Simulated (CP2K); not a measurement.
# C2H4AlF (SMILES C=[CH][AlH][F]), step by step

Wanted: a structure relaxation (GFN2-xTB), then the harmonic vibrations of C2H4AlF. 

The results are computed with CP2K 2026.2.

5 further runs of the same task are left out: 4 that didn't finish, 1 set aside as unsound or not needed.

## Step 1: Starting point

The species is C2H4AlF (8 atoms), meant as a singlet with charge 0. SMILES: `C=[CH][AlH][F]`. The coordinates come from a PBE0-D4/def2-TZVP relaxation. This is one conformer, not always the lowest. The run starts from this shape.

Bond lengths: C1–C2 1.336 Å, C2–Al3 1.926 Å, Al3–F4 1.652 Å, C1–H5 1.089 Å, C1–H6 1.089 Å, C2–H7 1.089 Å, Al3–H8 1.578 Å. Angles: C1–C2–Al3 117.9°, C2–Al3–F4 120.4°, C1–C2–H7 117.5°, Al3–C2–H7 124.6°, C2–C1–H5 121.9°, C2–C1–H6 123.0°, C2–Al3–H8 121.7°, F4–Al3–H8 117.9°, H5–C1–H6 115.1°.

## Step 2: A geometry optimisation at GFN2-xTB (run 1)

qs.inp

```
&GLOBAL
  PROJECT qs
  RUN_TYPE GEO_OPT
  PRINT_LEVEL LOW
&END GLOBAL
&MOTION
  &GEO_OPT
    OPTIMIZER LBFGS
    MAX_ITER 100
    MAX_FORCE 1.0E-04
    RMS_FORCE 6.7E-05
  &END GEO_OPT
  ! extra output
  &PRINT
    &TRAJECTORY
      &EACH
        GEO_OPT 1
      &END EACH
    &END TRAJECTORY
    &FORCES ON
      &EACH
        GEO_OPT 1
      &END EACH
    &END FORCES
    &RESTART OFF
    &END RESTART
    &RESTART_HISTORY OFF
    &END RESTART_HISTORY
  &END PRINT
&END MOTION
&FORCE_EVAL
  METHOD QUICKSTEP
  &DFT
    CHARGE 0
    MULTIPLICITY 1
    ! Quickstep
    &QS
      METHOD XTB
      EPS_DEFAULT 1.0E-10
      &XTB
        GFN_TYPE TBLITE
        &TBLITE
          METHOD GFN2
        &END TBLITE
        CHECK_ATOMIC_CHARGES F
      &END XTB
    &END QS
    ! isolated system
    &POISSON
      PERIODIC NONE
      POISSON_SOLVER ANALYTIC
    &END POISSON
    &SCF
      SCF_GUESS ATOMIC
      EPS_SCF 1.0E-07
      MAX_SCF 150
      ADDED_MOS 8
      &DIAGONALIZATION
        ALGORITHM STANDARD
      &END DIAGONALIZATION
      &MIXING
        METHOD DIRECT_P_MIXING
        ALPHA 0.4
      &END MIXING
    &END SCF
    ! extra output
    &PRINT
      &MOMENTS
        PERIODIC F
        REFERENCE COM
        MAX_MOMENT 1
      &END MOMENTS
      &MULLIKEN OFF
      &END MULLIKEN
      &HIRSHFELD OFF
      &END HIRSHFELD
    &END PRINT
  &END DFT
  ! atoms, cell and kinds
  &SUBSYS
    ! vacuum box
    &CELL
      ABC [angstrom] 14.6 16.7 15
      PERIODIC NONE
    &END CELL
    &COORD
      C      0.611900     1.238300    -0.082900
      C     -0.207300     0.389100     0.543300
      Al    -0.435800    -1.365900    -0.215900
      F     -1.430800    -2.467800     0.507700
      H      1.139800     0.961500    -0.994300
      H      0.802500     2.249300     0.272800
      H     -0.698800     0.740100     1.449200
      H      0.310600    -1.801800    -1.535700
    &END COORD
    &TOPOLOGY
      &CENTER_COORDINATES
      &END CENTER_COORDINATES
    &END TOPOLOGY
  &END SUBSYS
&END FORCE_EVAL
```

Started as:

```bash
OMP_NUM_THREADS=1 cp2k.psmp qs.inp > qs.out
```

Output:

```text
CP2K| version string:                                       CP2K version 2026.2
 CP2K| Input file name                                                    qs.inp

 GLOBAL| Basis set file name                                           BASIS_SET
 GLOBAL| Potential file name                                           POTENTIAL
 GLOBAL| Coordinate file name                                      __STD_INPUT__
 GLOBAL| Method name                                                        CP2K
 GLOBAL| Project name                                                         qs
 GLOBAL| Run type                                                        GEO_OPT
 GLOBAL| FFT library                                                       FFTW3
 GLOBAL| Diagonalization library                                       ScaLAPACK
 GLOBAL| Global print level                                                  LOW
 GLOBAL| Total number of message passing processes                             1
 GLOBAL| Number of threads for this process                                    1
 GLOBAL| CPU model name                          AMD EPYC 7R43 64-Core Processor

 GENERATE|  Preliminary Number of Bonds generated:                             0
 GENERATE|  Achieved consistency in connectivity generation.

                  #####   #####        #     #   #     #       #
                 #     # #     #      #    ##### #     #   # #####  ####
                 #     # #           #       #   ###   #       #   #    #
                 #     #  #####     #        #   #  #  #   #   #   ######
                 #   # #       #   #         #   #   # #   #   #   #
                 #    #  #     #  #          #   #  #  # # #   #    #   #
                  #### #  #####  #           #   ###   ##  #   #     ###

                                   GFN2-xTB
                                 Version 0.0

 TOTAL NUMBERS AND MAXIMUM NUMBERS

  Total number of            - Atomic kinds:                                   4
                             - Atoms:                                          8
                             - Shell sets:                                    13
                             - Shells:                                        13
                             - Primitive Cartesian functions:                 47
                             - Cartesian basis functions:                     26
                             - Spherical basis functions:                     25

  Maximum angular momentum of the orbital basis functions:                     2

 SCF PARAMETERS         Density guess:                                    ATOMIC
                        --------------------------------------------------------
                        max_scf:                                             150
                        max_scf_history:                                       0
                        max_diis:                                              4
                        --------------------------------------------------------
                        eps_scf:                                        1.00E-07
                        eps_scf_history:                                0.00E+00
                        eps_diis:                                       1.00E-01
                        eps_eigval:                                     1.00E-05
                        --------------------------------------------------------
                        level_shift [a.u.]:                             0.000000
                        added MOs                                        14    0
                        --------------------------------------------------------
                        Mixing method:                           DIRECT_P_MIXING
                        --------------------------------------------------------
                        Smear method:                                FERMI_DIRAC
                        Electronic temperature [K]:                        300.0
                        Electronic temperature [a.u.]:                  9.50E-04
                        Accuracy threshold:                             1.00E-06
                        --------------------------------------------------------
                        No outer SCF

 *******************************************************************************
 ***                     STARTING GEOMETRY OPTIMIZATION                      ***
 ***                                 L-BFGS                                  ***
 *******************************************************************************

 L-BFGS| RUNNING THE L-BFGS-B CODE
 L-BFGS| Machine precision = 2.220D-16

 L-BFGS| N =           24    M =            5
 L-BFGS| This problem is unconstrained.

 L-BFGS| At X0         0 variables are exactly at the bounds

 --------------------------
 OPTIMIZATION STEP:      1
 --------------------------

 Extrapolation method: initial_guess

 Number of electrons:                                                         22
 Number of occupied orbitals:                                                 11
 Number of molecular orbitals:                                                25

 Number of orbital functions:                                                 25
 Number of independent orbital functions:                                     25

 SCF WAVEFUNCTION OPTIMIZATION

[... 27 lines left out ...]
  Non-self consistent dispersion energy:                        0.00000087603907
[... 59 lines left out ...]
  Total energy (extrapolated to T->0):                        -11.94199847960750
[... 55 lines left out ...]
 TB_DIPOLE| Moment [Debye]          0.77758217       1.47350416      -0.18801570
[... 73 lines left out ...]
  Total energy:                                               -12.15902681083039
[... 72 lines left out ...]
  Electrostatic energy:                                         0.04124687305179
[... 41 lines left out ...]
 OPT| RMS gradient is converged                                               NO
[... 69 lines left out ...]
 OPT| Convergence limit for RMS step size                           0.0015000000
[... 59 lines left out ...]
 TB_DIPOLE| Moment [Debye]          0.80368246       1.49911489      -0.20891266
[... 73 lines left out ...]
  Total energy:                                               -12.15930538191395
[... 73 lines left out ...]
  Electrostatic energy:                                         0.04121492400893
[... 41 lines left out ...]
 OPT| RMS gradient is converged                                               NO
[... 85 lines left out ...]
  Repulsive potential energy:                                   0.13320866077996
[... 41 lines left out ...]
 OPT| Convergence limit for RMS gradient                            0.0000670000
[... 67 lines left out ...]
 OPT| Maximum step size is converged                                          NO
[... 61 lines left out ...]
 TB_DIPOLE| Moment [a.u.]           0.30922334       0.65653124      -0.03107911
[... 71 lines left out ...]
  Fermi energy:                                                -0.28031659405915
[... 73 lines left out ...]
  Repulsive potential energy:                                   0.13230911555542
[... 41 lines left out ...]
 OPT| Convergence limit for RMS gradient                            0.0000670000
[... 67 lines left out ...]
 OPT| Maximum step size is converged                                         YES
[... 59 lines left out ...]
 TB_DIPOLE| Moment [a.u.]           0.30905537       0.65804129      -0.02985077
[... 70 lines left out ...]
  Fermi energy:                                                -0.28015975196577
[... 37 lines left out ...]
 TB_DIPOLE| Moment [a.u.]           0.30830500       0.65890124      -0.02818637
[... 70 lines left out ...]
  Fermi energy:                                                -0.28008263280949
[... 71 lines left out ...]
  Repulsive potential energy:                                   0.13217758731017
[... 41 lines left out ...]
 OPT| Convergence limit for RMS gradient                            0.0000670000
[... 67 lines left out ...]
 OPT| Maximum step size is converged                                          NO
[... 60 lines left out ...]
 TB_DIPOLE| Moment [a.u.]           0.30095566       0.65920181      -0.01716163
[... 71 lines left out ...]
  Fermi energy:                                                -0.27974362670304
[... 72 lines left out ...]
  Repulsive potential energy:                                   0.13205461442270
[... 41 lines left out ...]
 OPT| Convergence limit for RMS gradient                            0.0000670000
[... 83 lines left out ...]
  Core Hamiltonian energy:                                    -12.32903707944397
[... 39 lines left out ...]
 OPT| Maximum gradient is converged                                           NO
[... 69 lines left out ...]
 OPT| Convergence limit for maximum step size                       0.0030000000
[... 59 lines left out ...]
 TB_DIPOLE| Ref. Point [Bohr]      13.23743672      14.35738989      14.44742825
[... 71 lines left out ...]
  Electronic entropic energy:                                  -0.00000000000000
[... 72 lines left out ...]
  Core Hamiltonian energy:                                    -12.32975239354553
[... 39 lines left out ...]
 OPT| Maximum gradient is converged                                           NO
[... 68 lines left out ...]
 OPT| Convergence limit for maximum step size                       0.0030000000
[... 59 lines left out ...]
 TB_DIPOLE| Ref. Point [Bohr]      13.23969618      14.36196895      14.44693619
[... 71 lines left out ...]
  Electronic entropic energy:                                  -0.00000000000000
[... 52 lines left out ...]
 TB_DIPOLE| Dipole type                                             non-periodic
[... 70 lines left out ...]
  Non-self consistent dispersion energy:                        0.00000078660992
[... 1 line left out ...]
  Electronic entropic energy:                                  -0.00000000000000
  Fermi energy:                                                -0.27943791553828

  Total energy:                                               -12.15966761951547
  Total energy (extrapolated to T->0):                        -12.15966761951547

 TB_DIPOLE| Dipole type                                             non-periodic
 TB_DIPOLE| Ref. Point [Bohr]      13.24002028      14.36271864      14.44689297
 TB_DIPOLE| Moment [a.u.]           0.29515866       0.65697435      -0.00959191
 TB_DIPOLE| Moment [Debye]          0.75021841       1.66986207      -0.02438021
 TB_DIPOLE| Derivative [a.u.]       0.00000000       0.00000000       0.00000000

 ENERGY| Total FORCE_EVAL ( QS ) energy [hartree]            -12.159667619515474

 L-BFGS| At iterate   32    f= -1.21597D+01    |proj g|=  8.62954D-05

 OPT| **************************************************************************
 OPT| Step number                                                             32
 OPT| Optimization method                                                  LBFGS
 OPT| Total energy [hartree]                                      -12.1596676195
 OPT| Effective energy change [hartree]                            -0.0000005425
 OPT| Decrease in energy                                                     YES
 OPT| Used time [s]                                                        0.040
 OPT|
 OPT| Maximum step size                                             0.0024886612
 OPT| Convergence limit for maximum step size                       0.0030000000
 OPT| Maximum step size is converged                                         YES
 OPT|
 OPT| RMS step size                                                 0.0008599989
 OPT| Convergence limit for RMS step size                           0.0015000000
 OPT| RMS step size is converged                                             YES
 OPT|
 OPT| Maximum gradient                                              0.0000862954
 OPT| Convergence limit for maximum gradient                        0.0001000000
 OPT| Maximum gradient is converged                                          YES
 OPT|
 OPT| RMS gradient                                                  0.0000425778
 OPT| Convergence limit for RMS gradient                            0.0000670000
 OPT| RMS gradient is converged                                              YES
 OPT| **************************************************************************
 OPT| Estimated peak process memory after this step [MiB]                    190

 *******************************************************************************
 ***                    GEOMETRY OPTIMIZATION COMPLETED                      ***
 *******************************************************************************

 write_final_structure: Optimization converged, writing XYZ file gladly:
  qs-FINAL-1_32.xyz

 write_final_structure: Optimization converged, writing CIF file gladly:
  qs-FINAL-1_32.cif

 write_final_structure: Done!

                    Reevaluating energy at the minimum

 Extrapolation method: ASPC

 Number of electrons:                                                         22
 Number of occupied orbitals:                                                 11
 Number of molecular orbitals:                                                25

 Number of orbital functions:                                                 25
 Number of independent orbital functions:                                     25

 SCF WAVEFUNCTION OPTIMIZATION

  Step     Update method      Time    Convergence         Total energy    Change
  ------------------------------------------------------------------------------
     1 TBLite/Diag 0.40E+00    0.0     0.00000001       -12.1596676195 -1.22E+01

  *** SCF run converged in     1 steps ***

  Core Hamiltonian energy:                                    -12.32958902032363
  Repulsive potential energy:                                   0.13245023658150
  Electrostatic energy:                                         0.04078319795371
  Self-consistent dispersion energy:                           -0.00331282033697
  Non-self consistent dispersion energy:                        0.00000078660992
  Correction for halogen bonding:                               0.00000000000000
  Electronic entropic energy:                                  -0.00000000000000
  Fermi energy:                                                -0.27943791647844

  Total energy:                                               -12.15966761951547
  Total energy (extrapolated to T->0):                        -12.15966761951547

 TB_DIPOLE| Dipole type                                             non-periodic
 TB_DIPOLE| Ref. Point [Bohr]      13.24002028      14.36271864      14.44689297
 TB_DIPOLE| Moment [a.u.]           0.29515862       0.65697428      -0.00959190
 TB_DIPOLE| Moment [Debye]          0.75021832       1.66986190      -0.02438018
 TB_DIPOLE| Derivative [a.u.]       0.00000000       0.00000000       0.00000000

 ENERGY| Total FORCE_EVAL ( QS ) energy [hartree]            -12.159667619515471

 MEMORY| Estimated peak process memory [MiB]                                 190

 -------------------------------------------------------------------------------
 -                                                                             -
 -                                T I M I N G                                  -
 -                                                                             -
 -------------------------------------------------------------------------------
 SUBROUTINE                       CALLS  ASD         SELF TIME        TOTAL TIME
                                MAXIMUM       AVERAGE  MAXIMUM  AVERAGE  MAXIMUM
 CP2K                                 1  1.0    0.005    0.005    1.693    1.693
 cp_geo_opt                           1  2.0    0.000    0.000    1.681    1.681
 geoopt_lbfgs                         1  3.0    0.001    0.001    1.681    1.681
 cp_opt_gopt_step                    32  4.0    0.007    0.007    1.667    1.667
 cp_eval_at                          39  5.0    0.006    0.006    1.662    1.662
 qs_forces                           38  6.0    0.004    0.004    1.643    1.643
 qs_energies                         39  6.9    0.002    0.002    1.527    1.527
 scf_env_do_scf                      39  7.9    0.001    0.001    1.175    1.175
 scf_env_do_scf_inner_loop          439  9.0    0.098    0.098    1.171    1.171
 qs_scf_new_mos                     439 10.0    0.005    0.005    0.860    0.860
 cp_dbcsr_plus_fm_fm_t              516 11.8    0.006    0.006    0.511    0.511
 calculate_dm_sparse                478 11.0    0.003    0.003    0.477    0.477
 dbcsr_multiply_generic             696 13.0    0.024    0.024    0.470    0.470
 make_m2s                          1392 14.0    0.014    0.014    0.258    0.258
 init_scf_run                        39  7.9    0.001    0.001    0.245    0.245
 -------------------------------------------------------------------------------

 -------------------------------------------------------------------------------
```

Wall time 2.9 s (1 thread of AMD EPYC 7R43 (Zen 3), shared host); peak memory 0.18 GiB.

The path in brief:

| step | energy from the first frame kept (eV) | largest force (eV/Å) |
| --- | --- | --- |
| 1 | 0.0000 | 0.5617 |
| 3 | -0.0052 | 0.1627 |
| 5 | -0.0081 | 0.1966 |
| 7 | -0.0142 | 0.2978 |
| 9 | -0.0173 | 0.0712 |
| 11 | -0.0180 | 0.0501 |
| 13 | -0.0184 | 0.0303 |
| 15 | -0.0185 | 0.0195 |
| 17 | -0.0185 | 0.0214 |
| 19 | -0.0186 | 0.0355 |
| 21 | -0.0190 | 0.1178 |
| 23 | -0.0198 | 0.0597 |
| 25 | -0.0200 | 0.0290 |
| 27 | -0.0202 | 0.0796 |
| 29 | -0.0204 | 0.0165 |
| 31 | -0.0204 | 0.0349 |
| 33 | -0.0205 | 0.0054 |

After the run. Bond lengths: C1–C2 1.333 Å, C2–Al3 1.972 Å, Al3–F4 1.648 Å, C1–H5 1.083 Å, C1–H6 1.082 Å, C2–H7 1.091 Å, Al3–H8 1.528 Å. Angles: C1–C2–Al3 114.9°, C2–Al3–F4 126.7°, C1–C2–H7 118.1°, Al3–C2–H7 127.0°, C2–C1–H5 120.5°, C2–C1–H6 123.9°, C2–Al3–H8 119.3°, F4–Al3–H8 114.0°, H5–C1–H6 115.6°.

[end of part 1 of 2]
